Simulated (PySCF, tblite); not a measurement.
# C₅H₁₁GeNSi₂: geometry, infrared bands and NMR shifts

Aim: predict the infrared bands and NMR shifts of C₅H₁₁GeNSi₂ (`N#CC[Si@H](C#[C][GeH3])C[SiH3]`).

Computed with tblite 0.8.0 and PySCF 2.14.0, with density-fitted response routines of our own, on a single molecule in the gas phase. Atoms are numbered from 0 throughout.

### 1 The molecule as given

20 atoms, charge 0, multiplicity 1; geometry from: force field or distance geometry start.

Bonds of the start (Å): N0–C1 1.14, C1–C2 1.48, C2–Si3 1.85, Si3–C4 1.81, C4–C5 1.20, C5–Ge6 1.90, Si3–C7 1.87, C7–Si8 1.88, C2–H9 1.10, C2–H10 1.11, Si3–H11 1.47, Ge6–H12 1.54, Ge6–H13 1.55, Ge6–H14 1.55, C7–H15 1.11, C7–H16 1.11, Si8–H17 1.47, Si8–H18 1.47, Si8–H19 1.47.

### 2 Optimising the geometry with GFN2-xTB

What the job is given:

```
{"job": {"kind": "relax", "xc": "GFN2-xTB", "basis": "xTB"}, "charge": 0, "multiplicity": 1}
N     -3.484800     2.701100     0.172800
C     -2.413900     2.382700    -0.075600
C     -1.028800     1.962100    -0.366300
Si    -0.465300     0.705300     0.872100
C      1.222200     0.165600     0.480100
C      2.335400    -0.189800     0.194800
Ge     4.094900    -0.749300    -0.241700
C     -1.603000    -0.779900     0.921900
Si    -1.648400    -1.636900    -0.746700
H     -0.373800     2.848800    -0.322000
H     -1.002700     1.527800    -1.390400
H     -0.460400     1.314500     2.215300
H      4.811200     0.373600    -1.012900
H      4.025700    -2.031200    -1.114700
H      4.872000    -1.050600     1.067300
H     -1.250400    -1.501600     1.694100
H     -2.631800    -0.449000     1.189400
H     -0.294800    -2.045400    -1.132900
H     -2.202500    -0.714400    -1.752300
H     -2.506100    -2.822800    -0.655100
```

Command:

```console
$ OMP_NUM_THREADS=1 python probes_run.py task.json out
```

The driver reads the jobs from task.json and runs them one after another.

The log of the run:

```text
step      E/eV     max force
  0    -666.16853    2.127
  1    -666.30088    2.066
  2    -666.27461    4.438
  3    -666.37826    0.706
  4    -666.38286    1.770
  5    -666.40664    0.427
  6    -666.41652    0.222
  7    -666.42048    0.261
  8    -666.42459    0.174
  9    -666.42721    0.132
 10    -666.42988    0.165
 11    -666.43203    0.125
 12    -666.43344    0.081
 13    -666.43425    0.070
 14    -666.43494    0.083
 15    -666.43574    0.090
 16    -666.43650    0.060
 17    -666.43702    0.050
 18    -666.43737    0.042
 19    -666.43771    0.052
 20    -666.43807    0.051
 21    -666.43844    0.049
 22    -666.43879    0.042
 23    -666.43912    0.056
 24    -666.43942    0.045
 25    -666.43970    0.045
 26    -666.43999    0.045
 27    -666.44026    0.051
 28    -666.44050    0.055
 29    -666.44070    0.036
 30    -666.44088    0.033
 31    -666.44110    0.035
 32    -666.44136    0.055
 33    -666.44159    0.049
 34    -666.44171    0.024
 35    -666.44178    0.016
 36    -666.44184    0.024
 37    -666.44192    0.034
 38    -666.44200    0.031
 39    -666.44207    0.019
 40    -666.44212    0.017
 41    -666.44219    0.023
 42    -666.44226    0.028
 43    -666.44232    0.021
 44    -666.44236    0.015
 45    -666.44240    0.015
 46    -666.44245    0.020
 47    -666.44253    0.030
 48    -666.44263    0.029
 49    -666.44270    0.016
 50    -666.44273    0.011
 51    -666.44276    0.013
 52    -666.44280    0.020
 53    -666.44285    0.025
 54    -666.44292    0.022
 55    -666.44297    0.014
 56    -666.44301    0.014
 57    -666.44307    0.021
 58    -666.44315    0.031
 59    -666.44326    0.030
 60    -666.44337    0.031
 61    -666.44347    0.030
 62    -666.44355    0.025
 63    -666.44363    0.021
 64    -666.44370    0.015
 65    -666.44373    0.011
 66    -666.44376    0.012
 67    -666.44378    0.015
 68    -666.44382    0.016
 69    -666.44385    0.014
 70    -666.44388    0.015
 71    -666.44391    0.014
 72    -666.44395    0.016
 73    -666.44399    0.015
 74    -666.44402    0.012
 75    -666.44404    0.012
 76    -666.44406    0.013
 77    -666.44409    0.012
 78    -666.44412    0.012
 79    -666.44414    0.010
```

Relaxation path: (not every step is listed) (the energy doesn't fall at every step)

```tsv
step	energy from step 0 (eV)	largest force (eV/Å)
0	0.0000	2.1274
1	-0.1323	2.0664
2	-0.1061	4.4380
3	-0.2097	0.7059
4	-0.2143	1.7700
5	-0.2381	0.4272
6	-0.2480	0.2218
7	-0.2519	0.2615
8	-0.2561	0.1738
14	-0.2664	0.0827
20	-0.2695	0.0507
26	-0.2715	0.0447
32	-0.2728	0.0554
38	-0.2735	0.0311
44	-0.2738	0.0152
50	-0.2742	0.0106
56	-0.2745	0.0141
62	-0.2750	0.0248
68	-0.2753	0.0158
74	-0.2755	0.0117
75	-0.2755	0.0121
76	-0.2755	0.0127
77	-0.2756	0.0124
78	-0.2756	0.0120
79	-0.2756	0.0095
```

Distances of close pairs at the start and the end, largest changes first:

```tsv
bond	before (Å)	after (Å)	change (Å)
C2–Si3	1.852	1.926	+0.074
Ge6–H13	1.552	1.491	-0.061
Ge6–H14	1.552	1.491	-0.061
C1–C2	1.476	1.425	-0.052
Ge6–H12	1.539	1.491	-0.048
Si3–C4	1.815	1.854	+0.039
C7–Si8	1.876	1.906	+0.029
Si3–C7	1.872	1.897	+0.025
```

The next job starts from the end point, and lists it.

### 3 Harmonic vibrations with GFN2-xTB

What the job is given:

```
{"job": {"kind": "ir", "xc": "GFN2-xTB", "basis": "xTB"}, "charge": 0, "multiplicity": 1}
N     -3.440811     2.639778    -0.002991
C     -2.338868     2.373344    -0.164713
C     -0.971362     2.008025    -0.327852
Si    -0.465970     0.699792     0.992282
C      1.256637     0.196947     0.527003
C      2.371545    -0.161495     0.217356
Ge     4.113415    -0.722740    -0.268067
C     -1.632636    -0.793418     0.910164
Si    -1.724524    -1.702285    -0.762387
H     -0.352096     2.900787    -0.234702
H     -0.832370     1.600651    -1.330039
H     -0.451490     1.337358     2.317618
H      4.781441     0.375052    -1.024712
H      4.013683    -1.941367    -1.121661
H      4.883808    -1.027799     0.971225
H     -1.332359    -1.505413     1.678865
H     -2.636399    -0.460964     1.177315
H     -0.372319    -2.080510    -1.181057
H     -2.326006    -0.821682    -1.766931
H     -2.548464    -2.903383    -0.609754
```

The log of the run:

```text
mode    cm-1     km/mol
  1       9.4      0.00
  2      21.7      1.90
  3      27.6      3.45
  4      39.0      1.76
  5      62.3      2.43
  6     107.5      3.24
  7     123.5      2.10
  8     133.8      2.55
  9     157.8      2.00
 10     166.9      6.94
 11     227.5      2.76
 12     286.6     12.11
 13     295.1     12.63
 14     347.9      7.12
 15     375.1      1.52
 16     465.1      0.57
 17     492.3     28.83
 18     515.5     44.16
 19     541.5     91.93
 20     542.6    103.90
 21     588.7     72.34
 22     616.5     83.41
 23     666.4     26.69
 24     706.7    132.64
 25     725.4     84.81
 26     754.8    411.16
 27     757.4    424.70
 28     787.0    238.12
 29     789.4    209.78
 30     797.0    438.77
 31     806.1     64.51
 32     840.2     74.83
 33     840.8    126.97
 34     841.5    149.51
 35    1019.0     14.41
 36    1024.7      9.96
 37    1076.1      0.81
 38    1139.4     85.75
 39    1173.0    122.27
 40    1413.5      7.65
 41    1445.7      0.68
 42    2019.2    175.93
 43    2092.5    400.70
 44    2095.1    393.43
 45    2201.2    332.03
 46    2225.6      7.70
 47    2248.9    377.44
 48    2251.1    321.32
 49    2258.4    206.43
 50    2397.7    359.83
 51    2975.0     36.68
 52    2978.0     19.62
 53    2983.8     12.10
 54    2988.0     19.19
```

The strongest bands and the atoms that carry them (share of the mass-weighted mode):

```tsv
cm⁻¹	km/mol	atoms
755	411.2	H13 13 %, H14 12 %, H12 12 %, H10 10 %
757	424.7	H9 13 %, H12 13 %, C2 12 %, H14 12 %
797	438.8	H19 25 %, H18 25 %, Si8 18 %, H17 14 %
2092	400.7	H12 51 %, H13 47 %
2095	393.4	H14 67 %, H13 17 %, H12 14 %
2201	332.0	H11 96 %
2249	377.4	H17 64 %, H18 31 %
2398	359.8	C1 60 %, N0 39 %
```

### 4 Nuclear shieldings: PBE0/pcSseg-1

Same as in step 3 but for these lines:

```diff
@@ -1,2 +1,2 @@
-{"job": {"kind": "ir", "xc": "GFN2-xTB", "basis": "xTB"}, "charge": 0, "multiplicity": 1}
+{"job": {"kind": "nmr", "xc": "PBE0", "basis": "pcSseg-1"}, "charge": 0, "multiplicity": 1}
 N     -3.440811     2.639778    -0.002991
```

With the program's defaults for keys left out, this is: GIAO PBE0/pcSseg-1 NMR shielding, non-relativistic, gas phase.

The log of the run:

```text
coarse grid: 78456 points
cycle   1  E = -2906.6211332731  dE =  1.094e-01  |g| = 1.031e+00  |ddm| = 4.461e+00
cycle   2  E = -2906.4679602589  dE =  1.532e-01  |g| = 1.295e+00  |ddm| = 1.680e+00
cycle   3  E = -2906.7135770488  dE = -2.456e-01  |g| = 4.096e-01  |ddm| = 1.176e+00
cycle   4  E = -2906.7479708653  dE = -3.439e-02  |g| = 8.499e-02  |ddm| = 2.970e-01
cycle   5  E = -2906.7491733087  dE = -1.202e-03  |g| = 1.999e-02  |ddm| = 7.968e-02
cycle   6  E = -2906.7492525478  dE = -7.924e-05  |g| = 1.055e-02  |ddm| = 2.250e-02
cycle   7  E = -2906.7492780622  dE = -2.551e-05  |g| = 3.057e-03  |ddm| = 8.907e-03
cycle   8  E = -2906.7492803536  dE = -2.291e-06  |g| = 5.676e-04  |ddm| = 2.763e-03
final grid: 163016 points
cycle   9  E = -2906.7492573210  dE =  7.889e-08  |g| = 9.007e-04  |ddm| = 1.980e-03
cycle  10  E = -2906.7492567512  dE =  5.698e-07  |g| = 1.809e-03  |ddm| = 1.966e-03
cycle  11  E = -2906.7492574899  dE = -7.387e-07  |g| = 2.875e-04  |ddm| = 1.352e-03
cycle  12  E = -2906.7492575079  dE = -1.804e-08  |g| = 1.822e-05  |ddm| = 2.084e-04
cycle  13  E = -2906.7492575080  dE = -8.367e-11  |g| = 8.906e-06  |ddm| = 2.335e-05
converged SCF energy = -2906.7492575080

GIAO shielding tensors (ppm)
atom      isotropic    diamagn.    paramagn.     s11        s22        s33       span
  0 N      -29.256     339.767    -369.023   -204.937   -186.826    303.995    508.933
  1 C       65.416     259.741    -194.325    -50.312    -46.127    292.687    342.999
  2 C      185.261     256.036     -70.775    173.375    180.775    201.633     28.258
  3 Si     390.323     883.654    -493.332    359.750    382.077    429.141     69.390
  4 C       69.327     265.030    -195.703    -32.882    -28.954    269.815    302.697
  5 C       70.679     277.379    -206.700    -24.594    -22.714    259.345    283.939
  6 Ge    1617.602    2754.517   -1136.916   1589.868   1591.584   1671.353     81.486
  7 C      197.531     260.191     -62.659    190.149    199.442    203.003     12.854
  8 Si     426.984     881.572    -454.587    404.740    411.699    464.515     59.775
  9 H       29.917      28.907       1.011     24.126     29.032     36.595     12.470
 10 H       29.985      33.237      -3.252     26.410     28.698     34.848      8.439
 11 H       26.768      29.729      -2.961     23.531     24.497     32.276      8.745
 12 H       27.807      27.988      -0.181     20.702     23.201     39.519     18.817
 13 H       27.771      28.511      -0.739     20.589     23.513     39.213     18.624
 14 H       27.794      27.649       0.145     20.742     23.001     39.639     18.897
 15 H       31.704      32.855      -1.151     26.743     28.437     39.930     13.187
 16 H       31.303      32.135      -0.832     26.449     28.265     39.196     12.747
 17 H       27.562      31.824      -4.262     23.211     27.467     32.007      8.796
 18 H       27.704      31.203      -3.499     23.818     26.928     32.366      8.548
 19 H       27.610      29.608      -1.998     23.920     25.020     33.889      9.969
```

It took 3 min on 1 thread of Intel Xeon at 2.50GHz, shared host; peak memory 1.1 GiB.

Shifts follow as δ = σ(reference) − σ, with reference shieldings (ppm) from runs at the same level and on the same kind of geometry: 1H TMS 31.72, 13C TMS 186.9, 29Si TMS 349.2, 15N NH3 267.7, 73Ge GeMe4 1331. The references are single molecules in the gas phase, so shifts against H2O, NH3, PH3, H3PO4 or CFCl3 are not on the usual liquid scales and can be off by tens of ppm. Atoms listed in one row are averaged.

```tsv
atoms	environment	σ (ppm)	δ (ppm)
C1	nitrile carbon	65.4	121.5
C4	alkyne carbon	69.3	117.6
C5	alkyne carbon	70.7	116.2
C2	sp3 CH2 bonded to Si, α to a nitrile	185.3	1.7
C7	sp3 CH2 bonded to 2 Si	197.5	-10.6
H11	hydrogen on a silicon bonded to 3 C	26.77	4.95
H17, H18, H19	hydrogen on a silicon bonded to C	27.62	4.09
H12, H13, H14	hydrogen on a germanium bonded to C	27.79	3.93
H9	hydrogen on an sp3 CH2 bonded to Si, α to a nitrile	29.92	1.80
H10	hydrogen on an sp3 CH2 bonded to Si, α to a nitrile	29.99	1.73
H16	hydrogen on an sp3 CH2 bonded to 2 Si	31.30	0.41
H15	hydrogen on an sp3 CH2 bonded to 2 Si	31.70	0.01
N0	nitrile nitrogen	-29.3	297.0
Si3	silicon bonded to 3 C, H	390.3	-41.2
Si8	silicon bonded to C, 3 H	427.0	-77.8
Ge6	germanium bonded to C, 3 H	1618	-287
```

The run also stored atomic charges by several schemes (e):

```tsv
atoms	Mulliken	IAO	Hirshfeld	ESP fit
N0	-0.25	-0.27	-0.24	-0.51
C1	0.03	0.14	0.08	0.46
C2	-0.52	-0.58	-0.13	-0.59
Si3	0.90	0.95	0.40	0.68
C4	-0.39	-0.33	-0.15	-0.32
C5	-0.28	-0.27	-0.14	-0.11
Ge6	0.36	0.53	0.34	0.33
C7	-0.86	-0.83	-0.24	-0.49
Si8	0.48	0.61	0.32	0.48
```

Mayer bond orders: N0–C1 3.04, C1–C2 1.04, C2–Si3 0.83, Si3–C4 0.90, C4–C5 2.72, C5–Ge6 0.80, Si3–C7 0.95, C7–Si8 0.90.

### 5 Summary of results

| quantity | value |
| --- | --- |
| strongest single infrared mode (GFN2-xTB) | 797 cm⁻¹, 439 km/mol |
| zero-point energy (GFN2-xTB) | 79.3 kcal/mol |
| 13C shifts against TMS (PBE0/pcSseg-1) | 121.5, 117.6, 116.2, 1.7, -10.6 ppm |
| 1H shifts against TMS (PBE0/pcSseg-1, means over atoms taken as alike) | 4.95, 4.09, 3.93, 1.80, 1.73, 0.41, 0.01 ppm |
| 15N shifts against NH3 (PBE0/pcSseg-1) | 297.0 ppm |
| 29Si shifts against TMS (PBE0/pcSseg-1) | -41.2, -77.8 ppm |
| 73Ge shifts against GeMe4 (PBE0/pcSseg-1) | -287 ppm |

In words: Relaxing lowered the energy by 0.276 eV in 79 steps; the close pair that moved most is C2–Si3, from 1.852 to 1.926 Å. No mode is imaginary among the 54: a minimum at this level. The strongest single mode, at 797 cm⁻¹, is spread over several atoms, H19, H18, Si8, H17 among them. Unscaled tight-binding wavenumbers are off by several per cent, some by more. Its intensities can rank the bands wrongly. At PBE0/pcSseg-1: The widest tensor belongs to N0: span 509 ppm, with a paramagnetic part of -369 ppm. Spin-orbit coupling is left out, which matters for shieldings and couplings at and beside the heavy atoms.
